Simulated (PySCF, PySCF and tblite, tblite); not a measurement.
# C8H16: a path driven as ring inversion, and NMR exchange

Aim: the barrier and rate of ring inversion in C8H16 (`CC1(C)CCCCC1`), and what it does to NMR lines.

Computed with tblite 0.8.0 (tight binding) and PySCF 2.14.0 (DFT, with response routines of our own); each step states its level. Atoms count from 0 throughout.

### 1 The starting structure

24 atoms, charge 0, multiplicity 1; geometry from: force field or distance geometry start.

Bonds of the start (Å): C0–C1 1.53, C0–H10 1.10, C0–H8 1.10, C0–H9 1.10, C1–C2 1.55, C1–C3 1.55, C1–C7 1.55, C2–H11 1.10, C2–H12 1.11, C2–H13 1.09, C3–C4 1.53, C3–H14 1.10, C3–H15 1.08, C4–C5 1.52, C4–H16 1.10, C4–H17 1.10, C5–C6 1.52, C5–H18 1.10, C5–H19 1.09, C6–C7 1.52, C6–H20 1.10, C6–H21 1.10, C7–H22 1.10, C7–H23 1.11.

### 2 GFN2-xTB relaxation, start minimum

Job settings and geometry (Å):

```
{"job": {"xc": "GFN2-xTB", "basis": "xTB", "kind": "relax"}, "charge": 0, "multiplicity": 1}
C     -2.316500    -0.060100    -0.123200
C     -0.830500     0.108700     0.181000
C     -0.691000     0.818800     1.551700
C     -0.166800     0.948400    -0.937700
C      1.358300     0.980200    -0.831500
C      1.953300    -0.419700    -0.784800
C      1.353500    -1.247800     0.339300
C     -0.166400    -1.290700     0.259000
H     -2.819700     0.913400    -0.177000
H     -2.833400    -0.649700     0.654800
H     -2.481900    -0.566300    -1.083100
H     -1.188900     0.241300     2.345200
H     -1.185600     1.808500     1.526400
H      0.344900     0.976400     1.843700
H     -0.558700     1.975300    -0.914700
H     -0.442000     0.521100    -1.893900
H      1.670300     1.555500     0.047500
H      1.759300     1.508700    -1.709200
H      3.043200    -0.348100    -0.642000
H      1.792800    -0.924000    -1.734000
H      1.658900    -0.836200     1.316300
H      1.748500    -2.269100     0.296300
H     -0.560500    -1.852300     1.121700
H     -0.452800    -1.872500    -0.644200
```

Run with:

```bash
OMP_NUM_THREADS=1 python ens_run.py task.json out
```

This one command runs the whole study; its stages follow in the order run.

Log:

```text
step      E/eV     max force
  0    -688.90230    0.677
  1    -688.93659    0.236
  2    -688.94335    0.164
  3    -688.94960    0.139
  4    -688.95366    0.166
  5    -688.95767    0.118
  6    -688.95984    0.084
  7    -688.96106    0.070
  8    -688.96173    0.056
  9    -688.96232    0.051
 10    -688.96293    0.061
 11    -688.96364    0.075
 12    -688.96445    0.074
 13    -688.96530    0.066
 14    -688.96607    0.058
 15    -688.96667    0.062
 16    -688.96715    0.055
 17    -688.96752    0.036
 18    -688.96777    0.027
 19    -688.96794    0.028
 20    -688.96807    0.023
 21    -688.96817    0.025
 22    -688.96825    0.021
 23    -688.96829    0.012
 24    -688.96832    0.011
 25    -688.96834    0.011
 26    -688.96837    0.011
 27    -688.96839    0.008
 28    -688.96841    0.008
 29    -688.96842    0.008
 30    -688.96843    0.008
 31    -688.96844    0.006
 32    -688.96844    0.004
 33    -688.96845    0.005
 34    -688.96845    0.006
 35    -688.96846    0.005
 36    -688.96847    0.005
 37    -688.96847    0.004
 38    -688.96848    0.005
 39    -688.96848    0.005
 40    -688.96849    0.005
 41    -688.96849    0.004
 42    -688.96850    0.004
 43    -688.96850    0.005
 44    -688.96850    0.004
 45    -688.96851    0.006
 46    -688.96851    0.005
 47    -688.96852    0.006
 48    -688.96853    0.006
 49    -688.96853    0.005
 50    -688.96854    0.005
 51    -688.96854    0.005
 52    -688.96854    0.005
 53    -688.96855    0.004
 54    -688.96855    0.002
```

Run time: 0.43 s. Hardware: 1 thread of Arm Neoverse V1, shared host.

Gain 0.066 eV; displacement 0.04 Å root mean square.

### 3 Relaxed scan, ring torsion 0 driven

Job settings and geometry (Å):

```
{"job": {"xc": "GFN2-xTB", "basis": "xTB", "coordinate": [["t", [7, 1, 3, 4], 1.0]], "kind": "drive"}, "charge": 0, "multiplicity": 1}
C     -2.309645    -0.058024    -0.121236
C     -0.819283     0.106757     0.196526
C     -0.697276     0.820539     1.544790
C     -0.162191     0.928899    -0.922508
C      1.359436     0.980778    -0.815135
C      1.944089    -0.427246    -0.798888
C      1.353941    -1.229431     0.355613
C     -0.167624    -1.283308     0.249226
H     -2.797539     0.912928    -0.175256
H     -2.801388    -0.646145     0.650814
H     -2.449195    -0.562930    -1.074942
H     -1.182590     0.236511     2.324219
H     -1.179475     1.794945     1.498759
H      0.339496     0.969444     1.829824
H     -0.566166     1.943978    -0.911181
H     -0.426209     0.479479    -1.883395
H      1.653477     1.508135     0.093930
H      1.761477     1.540412    -1.663131
H      3.031385    -0.380250    -0.705289
H      1.710446    -0.926338    -1.742638
H      1.647962    -0.775097     1.303296
H      1.752244    -2.246765     0.342760
H     -0.575350    -1.842867     1.094379
H     -0.431756    -1.824638    -0.662982
```

Log:

```text
point  coordinate     E/eV
  0    -40.600     -688.91972
  1    -27.800     -688.80607
  2    -14.500     -688.67204
  3     -0.600     -688.56864
  4     13.500     -688.54432
  5     26.900     -688.76170
  6     39.200     -688.78783
  7     52.700     -688.73053
```

Run time: 3 s. Hardware: 1 thread of Arm Neoverse V1, shared host.

The highest point is number 4, 8.7 kcal/mol above the first.

### 4 Relaxed scan, ring torsion 4 driven

Job settings and geometry (Å):

```
{"job": {"xc": "GFN2-xTB", "basis": "xTB", "coordinate": [["t", [5, 6, 7, 1], 1.0]], "kind": "drive"}, "charge": 0, "multiplicity": 1}
C     -2.090236     0.055200    -0.483578
C     -0.781754     0.174954     0.302560
C     -1.104844     0.658188     1.719158
C      0.152601     1.192498    -0.380955
C      1.030556     0.526812    -1.434813
C      2.016020    -0.447250    -0.778698
C      1.418823    -1.070934     0.488241
C     -0.094453    -1.203465     0.358760
H     -2.644729     0.990848    -0.448657
H     -2.715935    -0.728947    -0.062021
H     -1.894610    -0.187713    -1.525586
H     -1.844360     0.010397     2.185801
H     -1.504939     1.669827     1.692317
H     -0.212238     0.660633     2.340837
H      0.797556     1.661288     0.364849
H     -0.445659     1.982908    -0.838597
H      1.578690     1.284959    -1.997451
H      0.395749    -0.006592    -2.144415
H      2.939220     0.075601    -0.521317
H      2.274955    -1.231843    -1.492381
H      1.650066    -0.449688     1.355177
H      1.865609    -2.051417     0.664095
H     -0.493058    -1.772413     1.201030
H     -0.318200    -1.765569    -0.549921
```

Log:

```text
point  coordinate     E/eV
  0    -53.500     -688.75895
  1    -40.000     -688.66819
  2    -26.100     -688.69013
  3    -12.400     -688.65389
  4      1.300     -688.58997
  5     16.000     -688.62823
  6     29.700     -688.71247
  7     42.800     -688.74527
  8     56.300     -688.73574
```

Run time: 3.7 s. Hardware: 1 thread of Arm Neoverse V1, shared host.

The highest point is number 4, 3.9 kcal/mol above the first.

### 5 Relaxed scan, ring torsion 0 driven

Job settings and geometry (Å):

```
{"job": {"xc": "GFN2-xTB", "basis": "xTB", "coordinate": [["t", [7, 1, 3, 4], 1.0]], "kind": "drive"}, "charge": 0, "multiplicity": 1}
C     -2.300979     0.030505    -0.115464
C     -0.804487     0.147192     0.193939
C     -0.638848     1.062995     1.410518
C     -0.098259     0.756272    -1.024297
C      1.417459     0.883972    -0.846588
C      2.022506    -0.340504    -0.145074
C      1.085833    -1.537290    -0.248017
C     -0.223430    -1.255792     0.490346
H     -2.732112     1.013521    -0.294533
H     -2.828064    -0.426187     0.719705
H     -2.465438    -0.579786    -1.001231
H     -1.210218     0.676637     2.252528
H     -1.002248     2.063649     1.184217
H      0.401814     1.137185     1.711222
H     -0.519297     1.742563    -1.231250
H     -0.308942     0.129096    -1.892729
H      1.648026     1.785162    -0.276499
H      1.867665     1.006378    -1.834013
H      2.193230    -0.125585     0.911869
H      2.991021    -0.583859    -0.585880
H      1.560010    -2.420666     0.185239
H      0.889464    -1.754917    -1.299241
H     -0.047495    -1.347970     1.563953
H     -0.950835    -2.022587     0.216716
```

Log:

```text
point  coordinate     E/eV
  0    -44.900     -688.71588
  1    -30.600     -688.79558
  2    -17.200     -688.76877
  3     -2.800     -688.73537
  4     11.200     -688.74527
  5     24.700     -688.72856
  6     38.000     -688.65782
  7     52.200     -688.55702
```

Run time: 3.6 s. Hardware: 1 thread of Arm Neoverse V1, shared host.

The highest point is number 7, 3.7 kcal/mol above the first.

### 6 Relaxed scan, ring torsion 2 driven

Job settings and geometry (Å):

```
{"job": {"xc": "GFN2-xTB", "basis": "xTB", "coordinate": [["t", [3, 4, 5, 6], 1.0]], "kind": "drive"}, "charge": 0, "multiplicity": 1}
C     -1.743522    -0.312279    -0.617950
C     -0.708426     0.334988     0.307164
C     -1.457622     1.167931     1.352979
C      0.242846     1.248937    -0.501311
C      1.649673     0.670310    -0.658867
C      1.579332    -0.802904    -1.039771
C      0.928459    -1.622664     0.083563
C      0.102043    -0.748127     1.030983
H     -2.378432     0.450671    -1.064652
H     -2.378094    -0.996356    -0.057684
H     -1.265556    -0.868160    -1.418799
H     -2.151424     0.544609     1.913618
H     -2.024788     1.962068     0.871790
H     -0.761943     1.620181     2.056853
H      0.318615     2.224383    -0.016851
H     -0.181410     1.414551    -1.493598
H      2.210668     0.777862     0.271063
H      2.184131     1.230218    -1.429476
H      2.580506    -1.184134    -1.249626
H      0.999388    -0.893946    -1.960589
H      1.699620    -2.126679     0.669935
H      0.296158    -2.400100    -0.347763
H      0.767545    -0.259233     1.745150
H     -0.574821    -1.383626     1.606153
```

Log:

```text
point  coordinate     E/eV
  0    -51.100     -688.70689
  1    -37.800     -688.62432
  2    -24.200     -688.53491
  3    -10.100     -688.48262
  4      4.400     -688.56046
  5     18.300     -688.67157
  6     31.800     -688.80565
  7     44.900     -688.91937
  8     57.500     -688.96767
```

It took 2.6 s on 1 thread of Arm Neoverse V1, shared host.

The highest point is number 3, 5.2 kcal/mol above the first.

### 7 Nudged elastic band, leg 1

Job settings and geometry (Å):

```
{"job": {"xc": "GFN2-xTB", "basis": "xTB", "kind": "neb"}, "charge": 0, "multiplicity": 1}
C     -2.309645    -0.058024    -0.121236
C     -0.819283     0.106757     0.196526
C     -0.697276     0.820539     1.544790
C     -0.162191     0.928899    -0.922508
C      1.359436     0.980778    -0.815135
C      1.944089    -0.427246    -0.798888
C      1.353941    -1.229431     0.355613
C     -0.167624    -1.283308     0.249226
H     -2.797539     0.912928    -0.175256
H     -2.801388    -0.646145     0.650814
H     -2.449195    -0.562930    -1.074942
H     -1.182590     0.236511     2.324219
H     -1.179475     1.794945     1.498759
H      0.339496     0.969444     1.829824
H     -0.566166     1.943978    -0.911181
H     -0.426209     0.479479    -1.883395
H      1.653477     1.508135     0.093930
H      1.761477     1.540412    -1.663131
H      3.031385    -0.380250    -0.705289
H      1.710446    -0.926338    -1.742638
H      1.647962    -0.775097     1.303296
H      1.752244    -2.246765     0.342760
H     -0.575350    -1.842867     1.094379
H     -0.431756    -1.824638    -0.662982
```

Log:

```text
image   E - E0 / eV
  0       0.0000
  1       0.1328
  2       0.3594
  3       0.4219
  4       0.2799
  5       0.2016
  6       0.1649
```

It took 2.1 s on 1 thread of Arm Neoverse V1, shared host; peak memory 0.2 GiB.

The highest point is number 3, 9.7 kcal/mol above the first.

### 8 Saddle search, leg 1

Job settings and geometry (Å):

```
{"job": {"xc": "GFN2-xTB", "basis": "xTB", "kind": "saddle"}, "charge": 0, "multiplicity": 1}
C     -2.044833    -0.160315    -0.469758
C     -0.766413     0.144229     0.321057
C     -1.174721     0.742820     1.674374
C      0.059231     1.218817    -0.438933
C      1.348547     0.818775    -1.189936
C      1.753661    -0.642505    -1.036845
C      1.478650    -1.097276     0.387177
C     -0.028212    -1.188745     0.568675
H     -2.645367     0.739089    -0.591330
H     -2.645419    -0.902709     0.052862
H     -1.801413    -0.547862    -1.456544
H     -1.838501     0.065933     2.209145
H     -1.698615     1.686821     1.533286
H     -0.298171     0.922879     2.292697
H      0.332757     1.991624     0.280245
H     -0.616337     1.693029    -1.152943
H      2.168660     1.435373    -0.812108
H      1.244132     1.051342    -2.250823
H      2.810688    -0.752177    -1.287065
H      1.185710    -1.271364    -1.726625
H      1.910619    -0.385700     1.094132
H      1.928185    -2.075037     0.569002
H     -0.264726    -1.552735     1.570259
H     -0.398114    -1.934307    -0.140002
```

Log:

```text
step      E/eV     max force
  0    -688.54660   0.0417
  1    -688.54265   0.0586
  2    -688.54274   0.0397
  3    -688.54280   0.0062
  4    -688.54280   0.0059
  5    -688.54281   0.0014
lowest wavenumbers (cm-1): -167.7 39.1 267.0 282.0 298.0 318.3
```

It took 3.8 s on 1 thread of Arm Neoverse V1, shared host; peak memory 0.2 GiB.

Point group C1; 1 imaginary mode, 168i cm⁻¹, carried by C4, C3, H14, H15. Steps downhill from it reached both ends.

### 9 Nudged elastic band, leg 3

Job settings and geometry (Å):

```
{"job": {"xc": "GFN2-xTB", "basis": "xTB", "kind": "neb"}, "charge": 0, "multiplicity": 1}
C     -2.294654     0.118140    -0.165668
C     -0.802756     0.169240     0.181404
C     -0.663463     0.700769     1.611250
C     -0.068635     1.097956    -0.814891
C      1.216029     0.487790    -1.376628
C      2.035321    -0.144521    -0.258945
C      1.274076    -1.318137     0.374188
C     -0.229068    -1.250775     0.089030
H     -2.728014     1.115534    -0.129737
H     -2.830651    -0.512510     0.540919
H     -2.444687    -0.286483    -1.164579
H     -1.138649     0.021322     2.316370
H     -1.144875     1.672979     1.699821
H      0.379420     0.810785     1.892886
H      0.179269     2.034534    -0.311454
H     -0.731254     1.345483    -1.646481
H      1.798235     1.268306    -1.871458
H      0.980655    -0.269086    -2.126793
H      2.243242     0.620987     0.491615
H      2.996550    -0.487147    -0.646420
H      1.445678    -1.328873     1.451588
H      1.654059    -2.263425    -0.019256
H     -0.756293    -1.900609     0.790880
H     -0.424826    -1.636072    -0.913583
```

Log:

```text
image   E - E0 / eV
  0       0.0000
  1       0.0761
  2       0.1518
  3       0.1760
  4       0.1100
  5       0.0311
  6      -0.0000
```

Wall time 2.1 s (1 thread of Arm Neoverse V1, shared host); peak memory 0.2 GiB.

The highest point is number 3, 4.1 kcal/mol above the first.

### 10 Saddle search, leg 3

Job settings and geometry (Å):

```
{"job": {"xc": "GFN2-xTB", "basis": "xTB", "kind": "saddle"}, "charge": 0, "multiplicity": 1}
C     -2.283717     0.064809    -0.143981
C     -0.788684     0.158701     0.194755
C     -0.671084     0.903237     1.532337
C     -0.103391     0.974311    -0.922501
C      1.382510     0.674013    -1.184130
C      2.016705    -0.199193    -0.111271
C      1.236757    -1.500971    -0.011145
C     -0.243712    -1.280070     0.342259
H     -2.719706     1.057314    -0.242859
H     -2.821238    -0.467006     0.638686
H     -2.434443    -0.466773    -1.081916
H     -1.196090     0.359989     2.316323
H     -1.117352     1.893086     1.454766
H      0.362967     1.023371     1.840328
H     -0.219840     2.030991    -0.672042
H     -0.649102     0.813902    -1.853703
H      1.938841     1.608209    -1.275921
H      1.476824     0.147516    -2.136634
H      2.030508     0.312649     0.850479
H      3.052963    -0.410888    -0.385527
H      1.697780    -2.153659     0.732109
H      1.307965    -2.011238    -0.975239
H     -0.412357    -1.586704     1.376090
H     -0.843104    -1.945597    -0.281262
```

Log:

```text
step      E/eV     max force
  0    -688.57098   0.0263
  1    -688.57932   0.0818
  2    -688.57393   0.0280
  3    -688.57738   0.0266
  4    -688.58158   0.0380
  5    -688.58500   0.0313
  6    -688.58806   0.0387
  7    -688.58901   0.0452
  8    -688.58920   0.0063
  9    -688.58921   0.0032
lowest wavenumbers (cm-1): -136.4 115.7 134.9 235.2 266.0 290.2
```

Wall time 4.6 s (1 thread of Arm Neoverse V1, shared host); peak memory 0.2 GiB.

Point group Cs; 1 imaginary mode, 136i cm⁻¹, carried by C6, C4. Steps downhill from it reached both ends.

### 11 Nudged elastic band, leg 6

Job settings and geometry (Å):

```
{"job": {"xc": "GFN2-xTB", "basis": "xTB", "kind": "neb"}, "charge": 0, "multiplicity": 1}
C     -1.745826    -0.313643    -0.615393
C     -0.708501     0.333956     0.306937
C     -1.454409     1.165841     1.355858
C      0.239228     1.249747    -0.503617
C      1.647286     0.674800    -0.662744
C      1.579704    -0.798132    -1.045017
C      0.930803    -1.620911     0.077250
C      0.104529    -0.749403     1.027493
H     -2.378748     0.449488    -1.064522
H     -2.381814    -0.993974    -0.052156
H     -1.269788    -0.873705    -1.414530
H     -2.144239     0.541620     1.920423
H     -2.025123     1.958683     0.876765
H     -0.755697     1.619805     2.055666
H      0.312881     2.225765    -0.019979
H     -0.186911     1.413720    -1.495401
H      2.209053     0.783163     0.266648
H      2.179687     1.236446    -1.433503
H      2.581476    -1.177009    -1.255932
H      0.999279    -0.889312    -1.965497
H      1.702710    -2.126042     0.661705
H      0.298604    -2.397595    -0.355507
H      0.770526    -0.261450     1.741818
H     -0.570909    -1.386896     1.602234
```

Log:

```text
image   E - E0 / eV
  0       0.0000
  1       0.0230
  2       0.0120
  3       0.1338
  4       0.2656
  5       0.0023
  6      -0.2215
```

It took 4.1 s on 1 thread of Arm Neoverse V1, shared host; peak memory 0.2 GiB.

The highest point is number 4, 6.1 kcal/mol above the first.

(Part 1 of 4 ends here.)
